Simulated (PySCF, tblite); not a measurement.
# C8H6S: diradical character, part 2 of 3

tblite 0.8.0 and PySCF 2.14.0. Atoms count from 0. Earlier steps stand in the parts before.

## 9. Diradical character (C₈H₆S (triplet)): CASSCF and SC-NEVPT2/ANO-RCC-MB, X2C (4,4), geometry of multiplicity 1

What the job is given:

```
{"job": {"kind": "cas", "basis": "ANO-RCC-MB", "active": "natural", "max": 4, "thr": 0.006, "orbitals": "high", "x2c": true, "fc": false}, "charge": 0, "high_spin_multiplicity": 3}
C     -2.447981     0.037373     0.307013
C     -1.659482    -1.027929    -0.260393
C     -0.329883    -0.612217    -0.239378
C      0.995124    -0.989662    -0.562489
C      1.820220     0.089457    -0.181780
S      3.546276     0.227057    -0.323208
C      1.024605     1.162399     0.386999
C     -0.290534     0.741970     0.355027
C     -1.630511     1.111444     0.682447
H     -3.532246     0.005488     0.425903
H     -2.052735    -1.974468    -0.630441
H      1.331762    -1.920802    -1.016144
H      3.756782    -0.984106    -0.880757
H      1.423909     2.105667     0.759189
H     -1.964032     2.044507     1.134188
```

Method: CASSCF and SC-NEVPT2/ANO-RCC-MB spin states, scalar X2C, gas phase.

The log of the run:

```text
start orbitals: natural orbitals of the high-spin HF determinant (not converged)
active space: 4 electrons in 4 orbitals, 33 closed; orbitals optimised for multiplicities 3
macro   0  E = -704.6669821921  dE =  0.000e+00  |g| = 5.823e-02
macro   1  E = -704.6742097767  dE = -7.228e-03  |g| = 3.554e-02
macro   2  E = -704.6753434577  dE = -1.134e-03  |g| = 2.233e-02
macro   3  E = -704.6755923939  dE = -2.489e-04  |g| = 6.923e-03
macro   4  E = -704.6756375333  dE = -4.514e-05  |g| = 5.372e-03
macro   5  E = -704.6757150080  dE = -7.747e-05  |g| = 4.696e-03
macro   6  E = -704.6757293517  dE = -1.434e-05  |g| = 3.442e-03
macro   7  E = -704.6757440450  dE = -1.469e-05  |g| = 2.163e-03
macro   8  E = -704.6757523361  dE = -8.291e-06  |g| = 2.839e-03
macro   9  E = -704.6757685751  dE = -1.624e-05  |g| = 4.171e-03
macro  10  E = -704.6757860665  dE = -1.749e-05  |g| = 4.461e-03
macro  11  E = -704.6758045875  dE = -1.852e-05  |g| = 3.488e-03
macro  12  E = -704.6758162184  dE = -1.163e-05  |g| = 2.299e-03
macro  13  E = -704.6758207345  dE = -4.516e-06  |g| = 1.774e-03
macro  14  E = -704.6758231518  dE = -2.417e-06  |g| = 1.307e-03
macro  15  E = -704.6758239980  dE = -8.462e-07  |g| = 8.747e-04
macro  16  E = -704.6758251783  dE = -1.180e-06  |g| = 6.357e-04
macro  17  E = -704.6758254536  dE = -2.753e-07  |g| = 5.955e-04
macro  18  E = -704.6758257765  dE = -3.229e-07  |g| = 2.459e-04
macro  19  E = -704.6758258287  dE = -5.224e-08  |g| = 1.545e-04
CASSCF converged, mean energy = -704.6758258287
2S+1 = 3  root 0  E(CAS) = -704.67582583  E(NEVPT2) = -705.12069814  occupations 1.912 1.010 0.989 0.089
2S+1 = 3  root 1  E(CAS) = -704.55153836  E(NEVPT2) = -704.99206133  occupations 1.549 1.336 0.665 0.450
2S+1 = 1  root 0  E(CAS) = -704.69780832  E(NEVPT2) = -705.15028600  occupations 1.905 1.581 0.422 0.093
2S+1 = 1  root 1  E(CAS) = -704.61057657  E(NEVPT2) = -705.08105679  occupations 1.861 1.677 0.344 0.118
2S+1 = 1  root 2  E(CAS) = -704.57836047  E(NEVPT2) = -705.06442411  occupations 1.973 1.357 0.646 0.023
D(spin-spin) = 0.1263 cm-1, E/D = 0.159
D(spin-orbit) = 0.0000 cm-1, D(total) = 0.1263 cm-1, E/D = 0.159
```

It took 40 s on 1 thread of Intel Xeon at 2.50GHz, shared host; peak memory 0.63 GiB.

J and the spin gap of this run are not to be taken as properties: the orbitals were optimised for multiplicity 3 alone, so the other state lies too high.

## 10. Diradical character (C8H6S (triplet)): CASSCF and SC-NEVPT2/def2-SVP, X2C (8,8), geometry of multiplicity 1

Settings changed since step 9:

```diff
@@ -1,2 +1,2 @@
-{"job": {"kind": "cas", "basis": "ANO-RCC-MB", "active": "natural", "max": 4, "thr": 0.006, "orbitals": "high", "x2c": true, "fc": false}, "charge": 0, "high_spin_multiplicity": 3}
+{"job": {"kind": "cas", "basis": "def2-SVP", "active": "frontier", "max": 8, "thr": 0.02, "xc": "B3LYP", "x2c": true}, "charge": 0, "high_spin_multiplicity": 3}
 C     -2.447981     0.037373     0.307013
```

Level: CASSCF and SC-NEVPT2/def2-SVP spin states, scalar X2C, gas phase.

The log of the run:

```text
start orbitals: natural orbitals of the high-spin B3LYP determinant (converged)
active space: 8 electrons in 8 orbitals, 31 closed; orbitals optimised for multiplicities 3 1
macro   0  E = -704.5687413954  dE =  0.000e+00  |g| = 9.479e-01
macro   1  E = -704.6094711999  dE = -4.073e-02  |g| = 1.491e-01
macro   2  E = -704.6122969170  dE = -2.826e-03  |g| = 5.973e-02
macro   3  E = -704.6136915428  dE = -1.395e-03  |g| = 5.315e-02
macro   4  E = -704.6126343683  step rejected
macro   5  E = -704.6160986476  dE = -2.407e-03  |g| = 9.180e-02
macro   6  E = -704.6093455387  step rejected
macro   7  E = -704.6176883974  dE = -1.590e-03  |g| = 1.372e-01
macro   8  E = -704.6192856613  dE = -1.597e-03  |g| = 1.439e-01
macro   9  E = -704.6225743598  dE = -3.289e-03  |g| = 1.333e-01
macro  10  E = -704.6243325629  dE = -1.758e-03  |g| = 8.151e-02
macro  11  E = -704.6258307566  dE = -1.498e-03  |g| = 5.639e-02
macro  12  E = -704.6264588445  dE = -6.281e-04  |g| = 1.086e-01
macro  13  E = -704.6277985415  dE = -1.340e-03  |g| = 9.960e-02
macro  14  E = -704.6301056071  dE = -2.307e-03  |g| = 2.511e-02
macro  15  E = -704.6368996912  dE = -6.794e-03  |g| = 1.743e-01
macro  16  E = -704.6391488176  dE = -2.249e-03  |g| = 3.050e-01
macro  17  E = -704.6499349072  dE = -1.079e-02  |g| = 6.294e-02
macro  18  E = -704.6521487207  dE = -2.214e-03  |g| = 6.652e-02
macro  19  E = -704.6535318912  dE = -1.383e-03  |g| = 5.130e-02
macro  20  E = -704.6545613233  dE = -1.029e-03  |g| = 3.581e-02
macro  21  E = -704.6551437156  dE = -5.824e-04  |g| = 3.543e-02
macro  22  E = -704.6555703649  dE = -4.266e-04  |g| = 2.313e-02
macro  23  E = -704.6556345277  dE = -6.416e-05  |g| = 8.553e-03
macro  24  E = -704.6556537466  dE = -1.922e-05  |g| = 5.441e-03
macro  25  E = -704.6556585614  dE = -4.815e-06  |g| = 3.261e-03
macro  26  E = -704.6556604402  dE = -1.879e-06  |g| = 1.465e-03
macro  27  E = -704.6556608950  dE = -4.548e-07  |g| = 1.001e-03
macro  28  E = -704.6556610726  dE = -1.776e-07  |g| = 5.946e-04
macro  29  E = -704.6556611516  dE = -7.894e-08  |g| = 4.598e-04
macro  30  E = -704.6556611943  dE = -4.272e-08  |g| = 3.259e-04
macro  31  E = -704.6556612091  dE = -1.482e-08  |g| = 7.012e-05
CASSCF converged, mean energy = -704.6556612091
2S+1 = 3  root 0  E(CAS) = -704.64106493  E(NEVPT2) = -705.73297009  occupations 1.986 1.930 1.895 1.030 0.979 0.102 0.065 0.013
2S+1 = 3  root 1  E(CAS) = -704.54852914  occupations 1.986 1.871 1.590 1.293 0.820 0.334 0.094 0.013
2S+1 = 1  root 0  E(CAS) = -704.67025748  E(NEVPT2) = -705.74876659  occupations 1.986 1.928 1.905 1.632 0.372 0.095 0.067 0.014
2S+1 = 1  root 1  E(CAS) = -704.59410910  occupations 1.986 1.894 1.787 1.687 0.424 0.133 0.074 0.014
2S+1 = 1  root 2  E(CAS) = -704.54012746  occupations 1.983 1.964 1.944 1.419 0.606 0.040 0.031 0.012
D(spin-spin) = 0.1088 cm-1, E/D = 0.223
D(spin-orbit) = 0.0000 cm-1, D(total) = 0.1088 cm-1, E/D = 0.223
```

Run time: 1.7 min. Hardware: 1 thread of Intel Xeon at 2.50GHz, shared host; peak memory 0.71 GiB.

From this job:

| quantity | value |
| --- | --- |
| J (CASSCF) | -3204 cm⁻¹ |
| J (NEVPT2) | -1733 cm⁻¹ |
| low less high spin (NEVPT2) | -9.9 kcal/mol |
| diradical index y0 | 0.37 |
| zero-field D | 0.109 cm⁻¹ |

## 11. Diradical character (C8H6S (triplet)): CASSCF and SC-NEVPT2/def2-SVP (4,4), geometry of multiplicity 1

Settings changed since step 10:

```diff
@@ -1,2 +1,2 @@
-{"job": {"kind": "cas", "basis": "def2-SVP", "active": "frontier", "max": 8, "thr": 0.02, "xc": "B3LYP", "x2c": true}, "charge": 0, "high_spin_multiplicity": 3}
+{"job": {"kind": "cas", "basis": "def2-SVP", "active": "natural", "max": 4, "thr": 0.006, "orbitals": "high", "max_cycle": 3}, "charge": 0, "high_spin_multiplicity": 3}
 C     -2.447981     0.037373     0.307013
```

Method: CASSCF and SC-NEVPT2/def2-SVP spin states, gas phase.

The log of the run:

```text
start orbitals: natural orbitals of the high-spin HF determinant (converged)
active space: 4 electrons in 4 orbitals, 33 closed; orbitals optimised for multiplicities 3
macro   0  E = -703.5235784651  dE =  0.000e+00  |g| = 5.860e-02
macro   1  E = -703.5280696151  dE = -4.491e-03  |g| = 3.768e-02
macro   2  E = -703.5289192072  dE = -8.496e-04  |g| = 3.200e-02
macro   3  E = -703.5296673721  dE = -7.482e-04  |g| = 1.120e-02
CASSCF not converged, mean energy = -703.5296673721
2S+1 = 3  root 0  E(CAS) = -703.52966737  E(NEVPT2) = -704.66389795  occupations 1.921 1.005 0.995 0.079
2S+1 = 3  root 1  E(CAS) = -703.40220561  E(NEVPT2) = -704.53782843  occupations 1.538 1.265 0.809 0.388
2S+1 = 1  root 0  E(CAS) = -703.54001493  E(NEVPT2) = -704.67461648  occupations 1.909 1.422 0.580 0.089
2S+1 = 1  root 1  E(CAS) = -703.46825156  E(NEVPT2) = -704.62888402  occupations 1.826 1.429 0.631 0.113
2S+1 = 1  root 2  E(CAS) = -703.43587762  E(NEVPT2) = -704.65231549  occupations 1.986 1.043 0.956 0.015
```

Wall time 38 s (1 thread of Intel Xeon at 2.50GHz, shared host); peak memory 0.71 GiB.

Diagnosis: the input is at fault (too few CASSCF cycles), so numbers printed on the way are no properties; the log names what stopped the run.

## 12. Diradical character (C8H6S (triplet)): CASSCF and SC-NEVPT2/def2-SVP (2,2), geometry of multiplicity 3

What the job is given:

```
{"job": {"kind": "cas", "basis": "def2-SVP", "active": "magnetic"}, "charge": 0, "high_spin_multiplicity": 3}
C     -2.441272     0.020799     0.303150
C     -1.672546    -1.027493    -0.254785
C     -0.322983    -0.605922    -0.233666
C      0.981442    -0.981789    -0.557948
C      1.819877     0.112481    -0.175356
S      3.540365     0.214405    -0.338398
C      1.041139     1.173323     0.388074
C     -0.285641     0.741585     0.357716
C     -1.612089     1.105190     0.681298
H     -3.525521    -0.002754     0.425430
H     -2.062948    -1.974273    -0.626043
H      1.323714    -1.911609    -1.010955
H      3.720549    -1.002217    -0.895328
H      1.437010     2.117989     0.758442
H     -1.949822     2.036465     1.134544
```

Method: CASSCF and SC-NEVPT2/def2-SVP spin states, gas phase.

The log of the run:

```text
start orbitals: natural orbitals of the high-spin HF determinant (converged)
active space: 2 electrons in 2 orbitals, 34 closed; orbitals optimised for multiplicities 3 1
macro   0  E = -703.4956998998  dE =  0.000e+00  |g| = 6.004e-02
macro   1  E = -703.4976958218  dE = -1.996e-03  |g| = 3.457e-02
macro   2  E = -703.4988664155  dE = -1.171e-03  |g| = 3.000e-02
macro   3  E = -703.4992773462  dE = -4.109e-04  |g| = 2.186e-02
macro   4  E = -703.4996564910  dE = -3.791e-04  |g| = 1.534e-02
macro   5  E = -703.4998143484  dE = -1.579e-04  |g| = 1.039e-02
macro   6  E = -703.4998405227  dE = -2.617e-05  |g| = 6.369e-03
macro   7  E = -703.4998469505  dE = -6.428e-06  |g| = 1.583e-03
macro   8  E = -703.4998479133  dE = -9.628e-07  |g| = 8.609e-04
macro   9  E = -703.4998483158  dE = -4.026e-07  |g| = 5.518e-04
macro  10  E = -703.4998486189  dE = -3.030e-07  |g| = 4.491e-04
macro  11  E = -703.4998487394  dE = -1.205e-07  |g| = 2.999e-04
macro  12  E = -703.4998487822  dE = -4.279e-08  |g| = 1.543e-04
CASSCF converged, mean energy = -703.4998487822
2S+1 = 3  root 0  E(CAS) = -703.50486294  E(NEVPT2) = -704.67134463  occupations 1.000 1.000
2S+1 = 1  root 0  E(CAS) = -703.49483463  E(NEVPT2) = -704.69054631  occupations 1.055 0.945
2S+1 = 1  root 1  E(CAS) = -703.45270768  E(NEVPT2) = -704.66737151  occupations 1.875 0.125
2S+1 = 1  root 2  E(CAS) = -703.43181556  E(NEVPT2) = -704.63302847  occupations 1.876 0.124
D(spin-spin) = 0.0848 cm-1, E/D = 0.233
D(spin-orbit) = 0.0000 cm-1, D(total) = 0.0848 cm-1, E/D = 0.233
```

Wall time 51 s (1 thread of Intel Xeon at 2.50GHz, shared host); peak memory 0.7 GiB.

In short:

| quantity | value |
| --- | --- |
| J (CASSCF) | 1100 cm⁻¹ |
| J (NEVPT2) | -2107 cm⁻¹ |
| low less high spin (NEVPT2) | -12.0 kcal/mol |
| diradical index y0 | 0.94 |
| zero-field D | 0.085 cm⁻¹ |

## 13. Diradical character (C8H6S (triplet)): CASSCF and SC-NEVPT2/def2-SVP (4,4), geometry of multiplicity 3

Settings changed since step 12:

```diff
@@ -1,2 +1,2 @@
-{"job": {"kind": "cas", "basis": "def2-SVP", "active": "magnetic"}, "charge": 0, "high_spin_multiplicity": 3}
+{"job": {"kind": "cas", "basis": "def2-SVP", "active": "natural", "max": 8}, "charge": 0, "high_spin_multiplicity": 3}
 C     -2.441272     0.020799     0.303150
```

With the program's defaults for keys left out, this is: CASSCF and SC-NEVPT2/def2-SVP spin states, gas phase.

The log of the run:

```text
start orbitals: natural orbitals of the high-spin HF determinant (converged)
active space: 4 electrons in 4 orbitals, 33 closed; orbitals optimised for multiplicities 3 1
macro   0  E = -703.5279067896  dE =  0.000e+00  |g| = 8.546e-02
macro   1  E = -703.5344590090  dE = -6.552e-03  |g| = 4.720e-02
macro   2  E = -703.5356812280  dE = -1.222e-03  |g| = 2.744e-02
macro   3  E = -703.5361525837  dE = -4.714e-04  |g| = 9.432e-03
macro   4  E = -703.5362153048  dE = -6.272e-05  |g| = 6.468e-03
macro   5  E = -703.5363204433  dE = -1.051e-04  |g| = 6.866e-03
macro   6  E = -703.5363323764  dE = -1.193e-05  |g| = 5.340e-03
macro   7  E = -703.5363379319  dE = -5.556e-06  |g| = 1.533e-03
macro   8  E = -703.5363394639  dE = -1.532e-06  |g| = 1.239e-03
macro   9  E = -703.5363407810  dE = -1.317e-06  |g| = 1.292e-03
macro  10  E = -703.5363418844  dE = -1.103e-06  |g| = 1.053e-03
macro  11  E = -703.5363425464  dE = -6.620e-07  |g| = 6.279e-04
macro  12  E = -703.5363427955  dE = -2.491e-07  |g| = 3.800e-04
macro  13  E = -703.5363428578  dE = -6.227e-08  |g| = 1.760e-04
CASSCF converged, mean energy = -703.5363428578
2S+1 = 3  root 0  E(CAS) = -703.53221385  E(NEVPT2) = -704.66440615  occupations 1.920 1.001 0.999 0.080
2S+1 = 3  root 1  E(CAS) = -703.40015040  E(NEVPT2) = -704.53042959  occupations 1.309 1.295 0.975 0.421
2S+1 = 1  root 0  E(CAS) = -703.54047187  E(NEVPT2) = -704.66976932  occupations 1.908 1.060 0.940 0.092
2S+1 = 1  root 1  E(CAS) = -703.47389807  E(NEVPT2) = -704.63204802  occupations 1.832 1.099 0.955 0.114
2S+1 = 1  root 2  E(CAS) = -703.43524666  E(NEVPT2) = -704.65198569  occupations 1.987 1.016 0.982 0.014
D(spin-spin) = 0.1011 cm-1, E/D = 0.173
D(spin-orbit) = -0.0000 cm-1, D(total) = 0.1011 cm-1, E/D = 0.173
```

Run time: 28 s. Hardware: 1 thread of Intel Xeon at 2.50GHz, shared host; peak memory 0.5 GiB.

From this job:

| quantity | value |
| --- | --- |
| J (CASSCF) | -906 cm⁻¹ |
| J (NEVPT2) | -589 cm⁻¹ |
| low less high spin (NEVPT2) | -3.4 kcal/mol |
| diradical index y0 | 0.94 |
| zero-field D | 0.101 cm⁻¹ |

## 14. Diradical character (C8H6S (triplet)): CASSCF and SC-NEVPT2/def2-SVP (4,4), geometry of multiplicity 3

Settings changed since step 13:

```diff
@@ -1,2 +1,2 @@
-{"job": {"kind": "cas", "basis": "def2-SVP", "active": "natural", "max": 8}, "charge": 0, "high_spin_multiplicity": 3}
+{"job": {"kind": "cas", "basis": "def2-SVP", "active": "natural", "max": 4, "thr": 0.006, "orbitals": "high"}, "charge": 0, "high_spin_multiplicity": 3}
 C     -2.441272     0.020799     0.303150
```

Level: CASSCF and SC-NEVPT2/def2-SVP spin states, gas phase.

The log of the run:

```text
start orbitals: natural orbitals of the high-spin HF determinant (converged)
active space: 4 electrons in 4 orbitals, 33 closed; orbitals optimised for multiplicities 3
macro   0  E = -703.5274876474  dE =  0.000e+00  |g| = 5.694e-02
macro   1  E = -703.5313150098  dE = -3.827e-03  |g| = 3.429e-02
macro   2  E = -703.5321799247  dE = -8.649e-04  |g| = 2.392e-02
macro   3  E = -703.5325373066  dE = -3.574e-04  |g| = 9.340e-03
macro   4  E = -703.5326107174  dE = -7.341e-05  |g| = 7.050e-03
macro   5  E = -703.5327248382  dE = -1.141e-04  |g| = 8.246e-03
macro   6  E = -703.5327343634  dE = -9.525e-06  |g| = 4.355e-03
macro   7  E = -703.5327376920  dE = -3.329e-06  |g| = 1.205e-03
macro   8  E = -703.5327387050  dE = -1.013e-06  |g| = 9.945e-04
macro   9  E = -703.5327395462  dE = -8.412e-07  |g| = 1.130e-03
macro  10  E = -703.5327402360  dE = -6.898e-07  |g| = 8.004e-04
macro  11  E = -703.5327404595  dE = -2.235e-07  |g| = 3.136e-04
macro  12  E = -703.5327405078  dE = -4.834e-08  |g| = 1.445e-04
CASSCF converged, mean energy = -703.5327405078
2S+1 = 3  root 0  E(CAS) = -703.53274051  E(NEVPT2) = -704.66517754  occupations 1.923 1.000 1.000 0.077
2S+1 = 3  root 1  E(CAS) = -703.39881529  E(NEVPT2) = -704.53115385  occupations 1.316 1.289 0.992 0.403
2S+1 = 1  root 0  E(CAS) = -703.53872441  E(NEVPT2) = -704.67083402  occupations 1.910 1.029 0.971 0.090
2S+1 = 1  root 1  E(CAS) = -703.47460716  E(NEVPT2) = -704.63398530  occupations 1.837 1.070 0.988 0.106
2S+1 = 1  root 2  E(CAS) = -703.43994824  E(NEVPT2) = -704.65199832  occupations 1.987 1.005 0.993 0.015
D(spin-spin) = 0.0995 cm-1, E/D = 0.166
D(spin-orbit) = 0.0000 cm-1, D(total) = 0.0995 cm-1, E/D = 0.166
```

Run time: 28 s. Hardware: 1 thread of Intel Xeon at 2.50GHz, shared host; peak memory 0.5 GiB.

J and the spin gap of this run are not to be taken as properties: the orbitals were optimised for multiplicity 3 alone, so the other state lies too high.

## 15. Diradical character (C₈H₆S (triplet)): B3LYP/def2-SVP, geometry of multiplicity 3

Settings changed since step 14:

```diff
@@ -1,2 +1,2 @@
-{"job": {"kind": "cas", "basis": "def2-SVP", "active": "natural", "max": 4, "thr": 0.006, "orbitals": "high"}, "charge": 0, "high_spin_multiplicity": 3}
+{"job": {"kind": "bs", "xc": "B3LYP", "basis": "def2-SVP", "rks": true, "grid": 1}, "charge": 0, "high_spin_multiplicity": 3}
 C     -2.441272     0.020799     0.303150
```

Level: B3LYP/def2-SVP high-spin, broken-symmetry and restricted single points, gas phase.

The log of the run:

```text
high-spin state, multiplicity 3
final grid: 62592 points
cycle   1  E = -706.2161477608  dE = -4.404e-02  |g| = 1.012e-01  |ddm| = 1.301e+00
cycle   2  E = -706.2147806560  dE =  1.367e-03  |g| = 1.286e-01  |ddm| = 3.264e-01
cycle   3  E = -706.2246091251  dE = -9.828e-03  |g| = 2.897e-02  |ddm| = 2.053e-01
cycle   4  E = -706.2252843402  dE = -6.752e-04  |g| = 1.556e-02  |ddm| = 5.271e-02
cycle   5  E = -706.2256696536  dE = -3.853e-04  |g| = 1.485e-02  |ddm| = 4.782e-02
cycle   6  E = -706.2259480898  dE = -2.784e-04  |g| = 4.101e-03  |ddm| = 3.968e-02
cycle   7  E = -706.2259755168  dE = -2.743e-05  |g| = 2.628e-03  |ddm| = 1.618e-02
cycle   8  E = -706.2259808705  dE = -5.354e-06  |g| = 7.594e-04  |ddm| = 5.712e-03
cycle   9  E = -706.2259813356  dE = -4.652e-07  |g| = 2.712e-04  |ddm| = 1.568e-03
cycle  10  E = -706.2259813987  dE = -6.309e-08  |g| = 1.469e-04  |ddm| = 6.448e-04
cycle  11  E = -706.2259814213  dE = -2.254e-08  |g| = 9.010e-05  |ddm| = 4.174e-04
cycle  12  E = -706.2259814287  dE = -7.454e-09  |g| = 3.843e-05  |ddm| = 1.920e-04
converged SCF energy = -706.2259814287

broken-symmetry state, M_S = 0, start: spins of the second site flipped
final grid: 62592 points
cycle   1  E = -706.2291814885  dE = -7.151e-03  |g| = 2.541e-02  |ddm| = 1.607e-01
cycle   2  E = -706.2304442586  dE = -1.263e-03  |g| = 1.903e-02  |ddm| = 7.483e-02
cycle   3  E = -706.2306511425  dE = -2.069e-04  |g| = 1.818e-02  |ddm| = 4.419e-02
cycle   4  E = -706.2309278566  dE = -2.767e-04  |g| = 6.815e-03  |ddm| = 4.154e-02
cycle   5  E = -706.2309555425  dE = -2.769e-05  |g| = 8.124e-04  |ddm| = 8.966e-03
cycle   6  E = -706.2309564186  dE = -8.761e-07  |g| = 7.364e-04  |ddm| = 2.881e-03
cycle   7  E = -706.2309568215  dE = -4.029e-07  |g| = 1.611e-04  |ddm| = 1.289e-03
cycle   8  E = -706.2309568844  dE = -6.290e-08  |g| = 7.751e-05  |ddm| = 6.329e-04
cycle   9  E = -706.2309569259  dE = -4.146e-08  |g| = 4.424e-05  |ddm| = 6.944e-04
cycle  10  E = -706.2309569361  dE = -1.029e-08  |g| = 3.929e-05  |ddm| = 2.946e-04
cycle  11  E = -706.2309569451  dE = -8.966e-09  |g| = 1.544e-05  |ddm| = 4.393e-04
converged SCF energy = -706.2309569451

<S^2> high spin = 2.0043, broken symmetry = 1.0687
E(HS) - E(BS) = 1092.00 cm-1
J_noodleman = -1092.00 cm-1
J_unprojected = -546.00 cm-1
J_yamaguchi = -1167.19 cm-1

restricted closed-shell singlet
final grid: 62592 points
cycle   1  E = -705.9674541691  dE =  2.207e-01  |g| = 8.648e-01  |ddm| = 2.276e+00
cycle   2  E = -705.3832439982  dE =  5.842e-01  |g| = 1.666e+00  |ddm| = 3.214e+00
cycle   3  E = -706.1488061443  dE = -7.656e-01  |g| = 4.750e-01  |ddm| = 1.967e+00
cycle   4  E = -706.1742171033  dE = -2.541e-02  |g| = 3.201e-01  |ddm| = 6.147e-01
cycle   5  E = -706.2065665358  dE = -3.235e-02  |g| = 1.087e-01  |ddm| = 4.597e-01
cycle   6  E = -706.2096433082  dE = -3.077e-03  |g| = 3.403e-02  |ddm| = 1.614e-01
cycle   7  E = -706.2101008408  dE = -4.575e-04  |g| = 2.092e-02  |ddm| = 9.893e-02
cycle   8  E = -706.2102592143  dE = -1.584e-04  |g| = 1.568e-02  |ddm| = 5.024e-02
cycle   9  E = -706.2103445608  dE = -8.535e-05  |g| = 1.538e-02  |ddm| = 4.040e-02
cycle  10  E = -706.2104557505  dE = -1.112e-04  |g| = 1.167e-02  |ddm| = 4.332e-02
cycle  11  E = -706.2106208588  dE = -1.651e-04  |g| = 7.226e-03  |ddm| = 1.163e-01
cycle  12  E = -706.2106526476  dE = -3.179e-05  |g| = 2.161e-03  |ddm| = 6.219e-02
cycle  13  E = -706.2106534944  dE = -8.467e-07  |g| = 9.139e-04  |ddm| = 1.014e-02
cycle  14  E = -706.2106533986  dE =  9.580e-08  |g| = 9.156e-04  |ddm| = 1.562e-02
cycle  15  E = -706.2106540037  dE = -6.052e-07  |g| = 1.650e-04  |ddm| = 9.133e-03
cycle  16  E = -706.2106540136  dE = -9.854e-09  |g| = 6.681e-05  |ddm| = 1.193e-03
converged SCF energy = -706.2106540136
```

Wall time 78 s (1 thread of Intel Xeon at 2.50GHz, shared host); peak memory 0.71 GiB.

From this job:

| quantity | value |
| --- | --- |
| J (Yamaguchi) | -1167 cm⁻¹ |
| low less high spin, projected | -6.7 kcal/mol |
| closed shell less high spin (no spin gap: the broken-symmetry state lies far lower) | 9.6 kcal/mol |

(Part 2 of 3 ends here.)
